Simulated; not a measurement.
**C3H8Si: vertical energies of changing the electron count from a Python script**

What does it cost to change the electron count of C3H8Si? Wanted for C3H8Si: vertical energies of changing the electron count. SMILES: C[SiH]1CC1.

All numbers are computed with an electronic-structure code, driven from Python. Level of theory: MP2/def2-SVPD.

**1. The system**

Bond lengths: C1–Si2 1.768 Å, Si2–C3 1.797 Å, Si2–C4 1.923 Å, C3–C4 1.432 Å, C1–H5 1.126 Å, C1–H6 1.161 Å, C1–H7 1.105 Å, Si2–H8 1.441 Å, C3–H9 1.097 Å, C3–H10 1.128 Å, C4–H11 1.047 Å, C4–H12 1.102 Å. Angles (14 of 24 angles, heavy atoms first): C1–Si2–C3 118.9°, C1–Si2–C4 111.4°, C3–Si2–C4 45.1°, Si2–C3–C4 72.1°, Si2–C4–C3 62.8°, C1–Si2–H8 121.7°, C3–Si2–H8 119.5°, C4–Si2–H8 109.7°, Si2–C1–H5 114.3°, Si2–C1–H6 112.5°, Si2–C1–H7 115.3°, Si2–C3–H9 118.4°, Si2–C3–H10 116.8°, C4–C3–H9 119.4°.

The script holds or builds the structure itself.

**2. The script**

Input file run_ip.py:

```python
"""Removing and adding an electron on C3H8Si at fixed geometry."""

import dft


def energy(molecule, charge=0, unpaired=0):
    calc = (
        molecule.calculation()
        .basis(gaussian="def2-SVPD")
        .correlation("mp2")
    )
    if charge:
        calc = calc.charge(charge)
    if unpaired:
        calc = calc.spin("collinear", total=unpaired)
    report = calc.run(threads=1, pin="off").report
    if report["published_state_doubts"]:
        print("  doubts:", report["published_state_doubts"])
    return report["free_energy_ev"]

geometry_ang = [
    ("C", (-1.0565, 1.1891, -0.6615)),
    ("Si", (-0.5063, 0.0374, 0.5613)),
    ("C", (1.2539, -0.2916, 0.713)),
    ("C", (0.701, -1.2575, -0.1888)),
    ("H", (-1.7162, 0.7407, -1.4564)),
    ("H", (-1.7209, 2.0288, -0.2138)),
    ("H", (-0.2545, 1.7394, -1.186)),
    ("H", (-1.4295, -0.6189, 1.4525)),
    ("H", (1.9594, 0.4572, 0.3335)),
    ("H", (1.6209, -0.6459, 1.7195)),
    ("H", (0.7699, -1.1714, -1.2302)),
    ("H", (0.4558, -2.2624, 0.1909)),
]
mol = dft.Crystal.molecule()
for symbol, xyz in geometry_ang:
    mol = mol.atom(symbol, xyz)

# delta-SCF style differences, no relaxation
parent = energy(mol, 0, 0)
cation = energy(mol, 1, 1)
print(f"E(N)   = {parent:.5f} eV")
print(f"E(N-1) = {cation:.5f} eV  (1 unpaired)")
print(f"vertical ionisation energy {cation - parent:.3f} eV")
anion = energy(mol, -1, 1)
print(f"E(N+1) = {anion:.5f} eV  (1 unpaired)")
print(f"vertical electron affinity {parent - anion:.3f} eV" + ("" if anion < parent else " (unbound in this basis)"))
print(f"fundamental gap IP - EA = {cation + anion - 2 * parent:.3f} eV")
```

**3. Launch**

Run with:

```sh
$ python run_ip.py
```

The log of the run:

```text
E(N)   = -11088.86087 eV
E(N-1) = -11080.96236 eV  (1 unpaired)
vertical ionisation energy 7.899 eV
E(N+1) = -11087.04667 eV  (1 unpaired)
vertical electron affinity -1.814 eV (unbound in this basis)
fundamental gap IP - EA = 9.713 eV
```

It took 60 s on 1 thread of Arm Neoverse V1, shared host; peak memory 0.51 GiB.

Lines on the test bed's own set-up are left out of the output.

**4. The engine's runs**

From the records of these 3 runs:

```
run             system  unpaired or total moment  energy (eV)  <S²>  iterations in all  CPU time (s)
  1             C3H8Si                   not set  -11088.8609  0.00                 15           4.2
  2  C3H8Si, charge +1                         1  -11080.9624  0.77                 14           5.7
  3  C3H8Si, charge -1                         1  -11087.0467  0.75                212            50
```

Totals carry meaning only in balanced differences at one level of theory.

**5. Summary of results**

| quantity | value |
| --- | --- |
| vertical ionisation energy | 7.899 eV |
| vertical electron affinity | -1.814 eV |
| runs compared | 3 |

**Reading.** The ionisation energy is a difference of two total energies at the neutral geometry. The added electron isn't bound in this basis, so the negative affinity reflects the basis as much as the molecule. At this unrelaxed geometry removing an electron costs 7.90 eV and an added one is unbound in this basis (by 1.81 eV). Notes:
- The geometry is a force-field or estimated start, not a minimum of this method, and the basis set is short of its limit. All parts are taken at fixed geometry, without zero-point energy. At an unrelaxed start these energies can be a whole eV from those at the minimum, and a small affinity can change sign.
- A negative electron affinity means that the anion is unbound here; its size hangs on the basis and tends to about zero as the basis grows, and so does its part in any gap built on it.
